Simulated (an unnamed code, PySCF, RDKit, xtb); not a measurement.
# C2H5ClMg: ranking a sample of isomers, part 2 of 2

Which of a sample of isomers of C2H5ClMg is the most stable in the gas at 298.15 K, and what are its properties? The sample is small against all isomers, and the most stable one of this formula need not be in it. One structure proposed beforehand is put among the starts (marked given), to see whether the search confirms or beats it.

xtb, the unnamed code and PySCF; isolated molecules.

## (11) c794t at CCSD(T)/def2-SVP

The input, input.yaml:

```yaml
crystal:
  periodic: [false, false, false]
  atoms:
    - {symbol: C, position_ang: [-0.555037, 1.522056, -0.070698]}
    - {symbol: C, position_ang: [1.366964, -1.347148, -0.384367]}
    - {symbol: Cl, position_ang: [-2.420178, -1.185909, 1.526215]}
    - {symbol: Mg, position_ang: [-0.470642, -0.971613, 0.472773]}
    - {symbol: H, position_ang: [-1.533989, 1.617469, 0.407095]}
    - {symbol: H, position_ang: [0.342452, 1.820956, 0.476911]}
    - {symbol: H, position_ang: [-0.493267, 1.437013, -1.158620]}
    - {symbol: H, position_ang: [2.002515, -0.601489, -0.886267]}
    - {symbol: H, position_ang: [1.849680, -2.337435, -0.400142]}
basis:
  gaussian:
    orbitals: def2-SVP
correlation:
  method: ccsd_t
  frozen_orbitals: {C: 1, Cl: 5, Mg: 1, H: 0}
magnetization:
  spin_polarized: true
  initial_magnetization: 2
scf:
  omitted_lower_state_checks: [cluster_reference]
```

Run with:

```sh
dft run input.yaml --threads 2 --pin off --max-ram 5220MiB --events-out events.jsonl --progress --plain --runs-dir runs
```

The log of the run, cut to the lines that bear on the results:

```text
Warning: RAYON_NUM_THREADS=2 ignored (pool sized by the plan → 2); use --threads N
Functional definition: HF
  name "HF"
[...]
864 factors; integrals over basis functions are off by at most 1.5e-3 eV
[...]
mean field -20067.43885207 eV, -737.4647756151 hartree, gradient 5.0e-6 eV, S^2 2.022523; 0 other end points of the search recorded, 0 dependent functions left out
8 core orbitals not correlated: weight in the atoms' cores, before any rotation towards them, 1.000 or more for the frozen orbitals, at most 0.000 for the correlated occupied ones
reference -20067.43885207 eV, -737.4647756151 hartree; 16, 14 occupied and 65, 67 virtual orbitals, 864 factors
second order -11.27213868 eV of doubles, -0.00000000 eV of singles
cycle   1  -12.34670350 eV  change    -1.1e0 eV  update   7.1e-2
[...]
cycle  10  -12.73335969 eV  change    1.4e-5 eV  update   3.7e-5
perturbative correction -0.27353496 eV, -0.0100522243 hartree
Total energy: -20080.44574672 eV, -737.9427701770 hartree
Checks for a lower state left out: cluster_reference
```

It took 16 s on 2 threads of Arm Neoverse V2, shared host; peak memory 0.67 GiB.

## (12) The ranking

Energies in kcal/mol from c426b; G adds the thermal terms to the CCSD(T)/def2-SVP + MP2/def2-TZVPP - MP2/def2-SVP energy.

| label | SMILES | spin | PBE0-D4/def2-SVP | HF/def2-SVP | MP2/def2-SVP | CCSD(T)/def2-SVP + MP2/def2-TZVPP - MP2/def2-SVP | G | share at equilibrium | T1 |
| --- | --- | --- | --- | --- | --- | --- | --- | --- | --- |
| c426b | C[CH2][Mg][Cl] | singlet | 0.0 | 0.0 | 0.0 | 0.0 | 0.0 | 100.0 % | 0.008 |
| c794t | [CH2][Mg]([CH3])[Cl] ‡ | triplet | 81.5 | 54.7 | 84.5 | 79.9 | 70.8 | < 0.1 % | 0.010 |

‡ marks the bonded skeleton alone, with all bonds drawn single: no Lewis structure was assigned that passes a check against the bond lengths.

Lowest found: c426b, `C[CH2][Mg][Cl]`, a singlet of point group Cs. Bond lengths: C1–C2 1.530 Å, C2–Mg4 2.097 Å, Cl3–Mg4 2.214 Å, C1–H5 1.105 Å, C1–H6 1.103 Å, C1–H7 1.103 Å, C2–H8 1.106 Å, C2–H9 1.106 Å. Some angles: C1–C2–Mg4 116.4°, C2–Mg4–Cl3 179.7°, C1–C2–H8 110.0°, C1–C2–H9 110.0°, Mg4–C2–H8 107.4°, Mg4–C2–H9 107.4°, C2–C1–H5 112.4°, C2–C1–H6 112.3°, C2–C1–H7 112.3°, H8–C2–H9 104.9°.

```xyz
9

C    -2.2477    2.6040    0.6327
C    -3.1797    1.3922    0.6934
Cl   -3.8001   -0.7481   -2.9970
Mg   -3.4783    0.3545   -1.1037
H    -2.1386    3.1002    1.6138
H    -2.6088    3.3751   -0.0682
H    -1.2301    2.3334    0.3053
H    -2.8066    0.6646    1.4379
H    -4.1741    1.6976    1.0684
```

## (13) Density, orbitals and dipole (PBE0/def2-TZVPD)

The input, input.yaml:

```yaml
crystal:
  periodic: [false, false, false]
  atoms:
    - {symbol: C, position_ang: [-2.247725, 2.604035, 0.632735]}
    - {symbol: C, position_ang: [-3.179662, 1.392160, 0.693445]}
    - {symbol: Cl, position_ang: [-3.800089, -0.748087, -2.997028]}
    - {symbol: Mg, position_ang: [-3.478301, 0.354472, -1.103716]}
    - {symbol: H, position_ang: [-2.138618, 3.100194, 1.613842]}
    - {symbol: H, position_ang: [-2.608761, 3.375071, -0.068200]}
    - {symbol: H, position_ang: [-1.230051, 2.333418, 0.305261]}
    - {symbol: H, position_ang: [-2.806620, 0.664563, 1.437899]}
    - {symbol: H, position_ang: [-4.174098, 1.697618, 1.068385]}
basis:
  gaussian:
    orbitals: def2-TZVPD
hamiltonian:
  xc: pbe0
output: {forces: true, orbitals: {seedname: orbitals}}
```

Run with:

```sh
dft run input.yaml --threads 2 --pin off --max-ram 5220MiB --events-out events.jsonl --progress --plain --runs-dir runs
```

The log of the run, cut to the lines that bear on the results:

```text
Warning: RAYON_NUM_THREADS=2 ignored (pool sized by the plan → 2); use --threads N
[... 2 set-up lines as earlier in the session ...]
[...]
1219 factors; their error is unknown
[...]
mean field -20116.01861697 eV, -739.2500490466 hartree, gradient 4.6e-5 eV, S^2 0.000000; 0 other end points of the search recorded, 0 dependent functions left out
[...]
reference -20116.01866738 eV, -739.2500508989 hartree; 23, 23 occupied and 177, 177 virtual orbitals, 1219 factors
Total energy: -20116.01866738 eV, -739.2500508989 hartree
Atom 0 at    -2.247725     2.604035     0.632735 Å, force     0.177138     0.230757    -0.010522 eV/Å
Atom 1 at    -3.179662     1.392160     0.693445 Å, force    -0.145592    -0.127157     0.182118 eV/Å
Atom 2 at    -3.800089    -0.748087    -2.997028 Å, force     0.030141     0.101048     0.171027 eV/Å
Atom 3 at    -3.478301     0.354472    -1.103716 Å, force    -0.016414    -0.048060    -0.072814 eV/Å
Atom 4 at    -2.138618     3.100194     1.613842 Å, force    -0.034531    -0.128432    -0.230600 eV/Å
Atom 5 at    -2.608761     3.375071    -0.068200 Å, force     0.082387    -0.205508     0.173626 eV/Å
Atom 6 at    -1.230051     2.333418     0.305261 Å, force    -0.263717     0.056148     0.079549 eV/Å
Atom 7 at    -2.806620     0.664563     1.437899 Å, force    -0.085035     0.189171    -0.192214 eV/Å
Atom 8 at    -4.174098     1.697618     1.068385 Å, force     0.255622    -0.067966    -0.100169 eV/Å
Dipole moment:     0.061487     0.239185     0.441492 e Å
```

Wall time 4.5 s (2 threads of Arm Neoverse V2, shared host).

## (14) Frequencies after a tight-binding relaxation (GFN2-xTB)

The input, start.xyz:

```xyz
9
c426b
C     -2.247725     2.604035     0.632735
C     -3.179662     1.392160     0.693445
Cl    -3.800089    -0.748087    -2.997028
Mg    -3.478301     0.354472    -1.103716
H     -2.138618     3.100194     1.613842
H     -2.608761     3.375071    -0.068200
H     -1.230051     2.333418     0.305261
H     -2.806620     0.664563     1.437899
H     -4.174098     1.697618     1.068385
```

Run with:

```sh
xtb start.xyz --gfn 2 --ohess tight
```

The log of the run, cut to the lines that bear on the results:

```text
* xtb version 6.7.1
[...]
          :  # basis functions                  33          :
[...]
          :  # electrons                        22          :
[...]
          :  Hamiltonian                  GFN2-xTB          :
[...]
          :  net charge                          0          :
          :  unpaired electrons                  0          :
[...]
   *** convergence criteria satisfied after 18 iterations ***
[...]
   *** GEOMETRY OPTIMIZATION CONVERGED AFTER 24 ITERATIONS ***
[...]
   *** convergence criteria satisfied after 3 iterations ***
[...]
         ::                     SUMMARY                     ::
         :::::::::::::::::::::::::::::::::::::::::::::::::::::
         :: total energy             -11.943064191727 Eh    ::
         :: gradient norm              0.000117399113 Eh/a0 ::
         :: HOMO-LUMO gap              2.508720284072 eV    ::
         ::.................................................::
         :: SCC energy               -12.048045052958 Eh    ::
         :: -> isotropic ES            0.053724967488 Eh    ::
         :: -> anisotropic ES          0.003559054649 Eh    ::
         :: -> anisotropic XC          0.003842802080 Eh    ::
         :: -> dispersion             -0.004314582171 Eh    ::
         :: repulsion energy           0.104980861232 Eh    ::
         :: add. restraining           0.000000000000 Eh    ::
         :: total charge               0.000000000000 e     ::
         :::::::::::::::::::::::::::::::::::::::::::::::::::::
[...]
        11        2.0000           -0.3658823              -9.9562 (HOMO)
        12                         -0.2736875              -7.4474 (LUMO)
[...]
molecular dipole:
                 x           y           z       tot (Debye)
 q only:       -0.447      -0.123       1.459
   full:       -0.659      -0.360       1.632       4.566
molecular quadrupole (traceless):
[...]
          | TOTAL ENERGY              -11.943064191912 Eh   |
          | TOTAL ENTHALPY            -11.872197998669 Eh   |
          | TOTAL FREE ENERGY         -11.910838410161 Eh   |
          | GRADIENT NORM               0.000118429234 Eh/α |
[...]
```

## (15) Electronic excitations (TD-PBE0/def2-SVPD)

An in-house driver calls PySCF's response routines at TD-PBE0/def2-SVPD; it has no typed input.

The log of the run:

```text
coarse grid: 8520 points
cycle   1  E = -738.8082476974  dE = -6.506e-03  |g| = 4.571e-01  |ddm| = 3.443e+00
cycle   2  E = -738.7679558941  dE =  4.029e-02  |g| = 5.966e-01  |ddm| = 1.699e+00
cycle   3  E = -738.8734875847  dE = -1.055e-01  |g| = 5.231e-02  |ddm| = 9.626e-01
cycle   4  E = -738.8741650146  dE = -6.774e-04  |g| = 2.037e-02  |ddm| = 9.977e-02
cycle   5  E = -738.8742809037  dE = -1.159e-04  |g| = 2.782e-03  |ddm| = 3.468e-02
cycle   6  E = -738.8742828933  dE = -1.990e-06  |g| = 8.441e-04  |ddm| = 5.336e-03
final grid: 72552 points
cycle   7  E = -738.9487259892  dE = -1.203e-05  |g| = 5.770e-03  |ddm| = 3.934e-02
cycle   8  E = -738.9487191728  dE =  6.816e-06  |g| = 7.574e-03  |ddm| = 1.700e-02
cycle   9  E = -738.9487351550  dE = -1.598e-05  |g| = 5.197e-04  |ddm| = 9.672e-03
cycle  10  E = -738.9487352260  dE = -7.103e-08  |g| = 1.063e-04  |ddm| = 7.596e-04
cycle  11  E = -738.9487352290  dE = -2.966e-09  |g| = 1.702e-05  |ddm| = 1.821e-04
cycle  12  E = -738.9487352290  dE = -7.537e-11  |g| = 6.575e-06  |ddm| = 4.422e-05
converged SCF energy = -738.9487352290

Static polarisability (au): isotropic 66.251, principal 55.241 58.448 85.065

Singlet excitations
state   eV       nm        f      main configurations
  1   5.1364    241.4   0.22750   H->L 0.96
  2   5.5222    224.5   0.05489   H->L+1 0.97
  3   5.5955    221.6   0.03816   H->L+2 0.98
  4   6.1830    200.5   0.05216   H-1->L 0.98
  5   6.1844    200.5   0.05061   H-2->L 0.98
  6   6.6613    186.1   0.04756   H->L+3 0.95
  7   6.9800    177.6   0.00003   H-1->L+1 0.97
  8   7.0051    177.0   0.00061   H-2->L+1 0.58, H-1->L+2 0.39

Triplet excitations (Tamm-Dancoff, eV): 4.1067 5.1445 5.2291
```

The roots found:

| excited state | energy (eV) | strength |
| --- | --- | --- |
| 1 | 5.136 | 0.2275 |
| 2 | 5.522 | 0.0549 |
| 3 | 5.596 | 0.0382 |
| 4 | 6.183 | 0.0522 |
| 5 | 6.184 | 0.0506 |
| 6 | 6.661 | 0.0476 |
| 7 | 6.980 | 0.0000 |
| 8 | 7.005 | 0.0006 |

## (16) NMR shieldings (GIAO PBE0/pcSseg-1)

An in-house driver calls PySCF's response routines at GIAO PBE0/pcSseg-1; it has no typed input.

The log of the run:

```text
coarse grid: 8520 points
cycle   1  E = -739.0643292006  dE =  3.531e-02  |g| = 4.825e-01  |ddm| = 2.638e+00
cycle   2  E = -739.0268953453  dE =  3.743e-02  |g| = 6.259e-01  |ddm| = 1.202e+00
cycle   3  E = -739.1350822043  dE = -1.082e-01  |g| = 5.708e-02  |ddm| = 6.646e-01
cycle   4  E = -739.1358662455  dE = -7.840e-04  |g| = 2.502e-02  |ddm| = 8.453e-02
cycle   5  E = -739.1360090391  dE = -1.428e-04  |g| = 2.160e-03  |ddm| = 2.328e-02
cycle   6  E = -739.1360097709  dE = -7.318e-07  |g| = 1.411e-03  |ddm| = 2.871e-03
final grid: 72552 points
cycle   7  E = -739.1606213456  dE = -1.752e-05  |g| = 6.683e-03  |ddm| = 1.320e-02
cycle   8  E = -739.1606148959  dE =  6.450e-06  |g| = 7.992e-03  |ddm| = 1.143e-02
cycle   9  E = -739.1606313006  dE = -1.640e-05  |g| = 7.783e-04  |ddm| = 7.002e-03
cycle  10  E = -739.1606314299  dE = -1.294e-07  |g| = 2.332e-04  |ddm| = 8.012e-04
cycle  11  E = -739.1606314439  dE = -1.392e-08  |g| = 2.534e-05  |ddm| = 1.997e-04
cycle  12  E = -739.1606314440  dE = -1.146e-10  |g| = 7.649e-06  |ddm| = 2.407e-05
converged SCF energy = -739.1606314440

GIAO shielding tensors (ppm)
atom      isotropic    diamagn.    paramagn.     s11        s22        s33       span
  0 C      170.169     243.905     -73.736    161.025    163.686    185.796     24.771
  1 C      187.743     248.502     -60.758    177.104    182.820    203.306     26.202
  2 Cl    1045.536    1148.975    -103.439    987.688    995.489   1153.431    165.743
  3 Mg     477.311     710.913    -233.602    352.049    368.743    711.142    359.093
  4 H       29.616      27.711       1.905     24.394     27.130     37.323     12.928
  5 H       30.109      28.074       2.035     25.550     28.692     36.085     10.535
  6 H       30.109      30.614      -0.505     25.552     28.690     36.084     10.532
  7 H       31.085      30.486       0.599     26.537     29.405     37.314     10.777
  8 H       31.085      28.169       2.916     26.537     29.405     37.313     10.776
```

Isotropic shieldings, averaged over atoms that the bond graph makes equivalent (absolute, not shifts):

| atoms | shielding (ppm) |
| --- | --- |
| C1 | 170.2 |
| C2 | 187.7 |
| Cl3 | 1045.5 |
| Mg4 | 477.3 |
| H5, H6, H7 | 29.94 |
| H8, H9 | 31.09 |

## (17) The cation at the same geometry (PBE0/def2-TZVPD)

Changes to input.yaml since step 13:

```diff
@@ -13,6 +13,5 @@
 basis:
-  gaussian:
-    orbitals: def2-TZVPD
-hamiltonian:
-  xc: pbe0
-output: {forces: true, orbitals: {seedname: orbitals}}
+  gaussian: {orbitals: def2-TZVPD}
+total_charge: 1
+magnetization: {spin_polarized: true, initial_magnetization: 1}
+hamiltonian: {xc: pbe0}
```

Run with:

```sh
dft run input.yaml --threads 2 --pin off --max-ram 5220MiB --events-out events.jsonl --progress --plain --runs-dir runs
```

The log of the run:

```text
Warning: RAYON_NUM_THREADS=2 ignored (pool sized by the plan → 2); use --threads N
[... 2 set-up lines as earlier in the session ...]
  parameter a = 0.25
  parameter kappa = 0.804
  parameter beta = 0.06672455060314922
  exchange = (1 - a)*pbe_x(kappa = kappa, mu = beta*pi^2/3) + a*exact_x
  correlation = pbe_c(beta = beta)
1219 factors; their error is unknown
mean field evaluation 1: about -20087.8374 eV, gradient 5.8e1 eV
mean field evaluation 2: about -19999.0540 eV, gradient 1.1e2 eV
mean field evaluation 4: about -20103.4088 eV, gradient 2.4e1 eV
mean field evaluation 8: about -20106.9082 eV, gradient 7.1e-1 eV
mean field evaluation 16: about -20106.9678 eV, gradient 1.2e-3 eV
mean field evaluation 32: about -20106.8131 eV, gradient 1.4e0 eV
mean field -20106.96777201 eV, -738.9174366290 hartree, gradient 1.5e-5 eV, S^2 0.755221; 4 other end points of the search recorded, 0 dependent functions left out
reference -20106.96782462 eV, -738.9174385626 hartree; 23, 22 occupied and 177, 178 virtual orbitals, 1219 factors
Total energy: -20106.96782462 eV, -738.9174385626 hartree
```

Wall time 11 s (2 threads of Arm Neoverse V2, shared host); peak memory 0.66 GiB.

Difference from the parent: 9.05 eV.

## (18) The anion at the same geometry (PBE0/def2-TZVPD)

Changes to input.yaml since step 17:

```diff
@@ -13,5 +13,11 @@
 basis:
-  gaussian: {orbitals: def2-TZVPD}
-total_charge: 1
-magnetization: {spin_polarized: true, initial_magnetization: 1}
-hamiltonian: {xc: pbe0}
+  gaussian:
+    orbitals: def2-TZVPD
+total_charge: -1
+magnetization:
+  spin_polarized: true
+  initial_magnetization: 1
+hamiltonian:
+  xc: pbe0
+scf:
+  lower_state_search: "off"
```

Run with:

```sh
dft run input.yaml --threads 2 --pin off --max-ram 5220MiB --events-out events.jsonl --progress --plain --runs-dir runs
```

The log of the run, cut to the lines that bear on the results:

```text
Warning: RAYON_NUM_THREADS=2 ignored (pool sized by the plan → 2); use --threads N
[... 2 set-up lines as earlier in the session ...]
[...]
1219 factors; their error is unknown
[...]
mean field -20115.95738598 eV, -739.2477988490 hartree, gradient 8.9e-6 eV, S^2 0.751433; 0 other end points of the search recorded, 0 dependent functions left out
reference -20115.95742833 eV, -739.2478004053 hartree; 24, 23 occupied and 176, 177 virtual orbitals, 1219 factors
Total energy: -20115.95742833 eV, -739.2478004053 hartree
Checks for a lower state left out: stability, starts, cluster_reference, orbital_swaps, neighbouring_geometries, increment
```

Wall time 5.1 s (2 threads of Arm Neoverse V2, shared host); peak memory 0.55 GiB.

Parent less the species with the added electron: -0.06 eV. The extra electron isn't bound at this geometry, so the number measures the basis, not the molecule.

## (19) The triplet at the same geometry (PBE0/def2-TZVPD)

Changes to input.yaml since step 18:

```diff
@@ -1 +1,3 @@
+basis:
+  gaussian: {orbitals: def2-TZVPD}
 crystal:
@@ -12,12 +14,3 @@
     - {symbol: H, position_ang: [-4.174098, 1.697618, 1.068385]}
-basis:
-  gaussian:
-    orbitals: def2-TZVPD
-total_charge: -1
-magnetization:
-  spin_polarized: true
-  initial_magnetization: 1
-hamiltonian:
-  xc: pbe0
-scf:
-  lower_state_search: "off"
+magnetization: {spin_polarized: true, initial_magnetization: 2}
+hamiltonian: {xc: {name: PBE0}}
```

Run with:

```sh
dft run input.yaml --threads 2 --pin off --max-ram 5220MiB --events-out events.jsonl --progress --plain --runs-dir runs
```

The log of the run, cut to the lines that bear on the results:

```text
Warning: RAYON_NUM_THREADS=2 ignored (pool sized by the plan → 2); use --threads N
[... 7 set-up lines as earlier in the session ...]
1219 factors; their error is unknown
mean field evaluation 1: about -20097.7544 eV, gradient 4.7e1 eV
mean field evaluation 2: about -20016.6473 eV, gradient 1.0e2 eV
mean field evaluation 4: about -20107.9676 eV, gradient 2.5e1 eV
mean field evaluation 8: about -20111.8823 eV, gradient 1.3e0 eV
mean field evaluation 16: about -20111.9535 eV, gradient 2.3e-3 eV
mean field evaluation 32: about -20111.7487 eV, gradient 2.4e0 eV
mean field -20111.95346903 eV, -739.1006576151 hartree, gradient 3.5e-5 eV, S^2 2.004682; 4 other end points of the search recorded, 0 dependent functions left out
reference -20111.95351972 eV, -739.1006594778 hartree; 24, 22 occupied and 176, 178 virtual orbitals, 1219 factors
Total energy: -20111.95351972 eV, -739.1006594778 hartree
```

Run time: 9.3 s. Hardware: 2 threads of Arm Neoverse V2, shared host; peak memory 0.61 GiB.

It lies 4.07 eV above the singlet.

## (20) Stability of the closed-shell solution (PBE0/def2-SVP)

The input, calc.py:

```python
from pyscf import gto, dft

mol = gto.M(
    atom='''
C       -2.247725       2.604035       0.632735
C       -3.179662       1.392160       0.693445
Cl      -3.800089      -0.748087      -2.997028
Mg      -3.478301       0.354472      -1.103716
H       -2.138618       3.100194       1.613842
H       -2.608761       3.375071      -0.068200
H       -1.230051       2.333418       0.305261
H       -2.806620       0.664563       1.437899
H       -4.174098       1.697618       1.068385
''',
    max_memory=3720,
    basis='def2-svp',
    verbose=3,
)

myscf = dft.RKS(mol)
myscf.xc = 'pbe0'
myscf = myscf.density_fit(auxbasis='def2-universal-jkfit')
myscf.grids.level = 3
myscf.max_cycle = 100
myscf.kernel()
if not myscf.converged:
    myscf = myscf.newton().run(myscf.mo_coeff, myscf.mo_occ)

e_final = myscf.e_tot
print('Final energy', e_final)
mo_i, mo_e, stable_i, stable_e = myscf.stability(internal=True, external=True, return_status=True)
print('stable: internal', stable_i, 'external', stable_e)
```

Run with:

```sh
OMP_NUM_THREADS=2 python calc.py
```

The log of the run:

```text
converged SCF energy = -738.937364301446
Final energy -738.9373643014462
<class 'pyscf.df.df_jk.DFRKS'> wavefunction is stable in the internal stability analysis
<class 'pyscf.df.df_jk.DFRKS'> wavefunction is stable in the real -> complex stability analysis
<class 'pyscf.df.df_jk.DFRKS'> wavefunction is stable in the RHF/RKS -> UHF/UKS stability analysis
stable: internal True external True
```

## (21) Outcome

This closing draws on all 2 parts.

| quantity | value |
| --- | --- |
| lowest structure found | C[CH2][Mg][Cl], singlet, Cs |
| next finalist | [CH2][Mg]([CH3])[Cl] ‡, triplet, 70.8 kcal/mol higher in G |
| share at equilibrium, among the finalists | 100.0 % |
| funnel | 8 starts, 3 minima at GFN2-xTB, 5 screening runs, 3 relaxed, 2 ranked |
| harmonic wavenumbers, lowest and highest (PBE0-D4/def2-SVP) | 78 and 3123 cm⁻¹ |
| rotational constants, same geometry | 0.8131, 0.04528, 0.04359 cm⁻¹ |
| dipole moment (PBE0/def2-TZVPD) | 2.43 D |
| HOMO energy (PBE0/def2-TZVPD) | -7.00 eV |
| LUMO energy (PBE0/def2-TZVPD) | -1.14 eV |
| HOMO–LUMO gap (PBE0/def2-TZVPD) | 5.86 eV |
| lowest excitation (TD-PBE0/def2-SVPD) | 5.14 eV (f = 0.228) |
| lowest triplet excitation, same level, Tamm-Dancoff | 4.11 eV |
| vertical ionisation energy | 9.05 eV |
| vertical electron affinity | -0.06 eV (unbound: the value depends on the basis) |
| vertical triplet less singlet | +4.07 eV |

What this shows: `C[CH2][Mg][Cl]` comes out lowest. The margin of 70.8 kcal/mol over the next finalist is beyond the usual error of the last level; it says nothing of structures that weren't ranked. PBE0-D4/def2-SVP, HF/def2-SVP and MP2/def2-SVP already put its bonding pattern lowest among the structures in one piece. A candidate that fell apart on refinement lay below the next finalist; fragments are not ranked, and their entropy would favour them further. The structure proposed beforehand is the winner. Lowest found is not proven lowest: the search is finite, and each finalist counts with one conformer. Only 1 drawn pattern was tried, so whole families of isomers are missing, and the result ranks this sample alone. Bonds to the alkali or alkaline-earth atom are largely ionic, and its place along soft bends is ill-defined. The lowest isomer need not be the one that is made and kept in a bottle, which depends on barriers.

‡ marks the bonded skeleton alone, with all bonds drawn single: no Lewis structure was assigned that passes a check against the bond lengths.
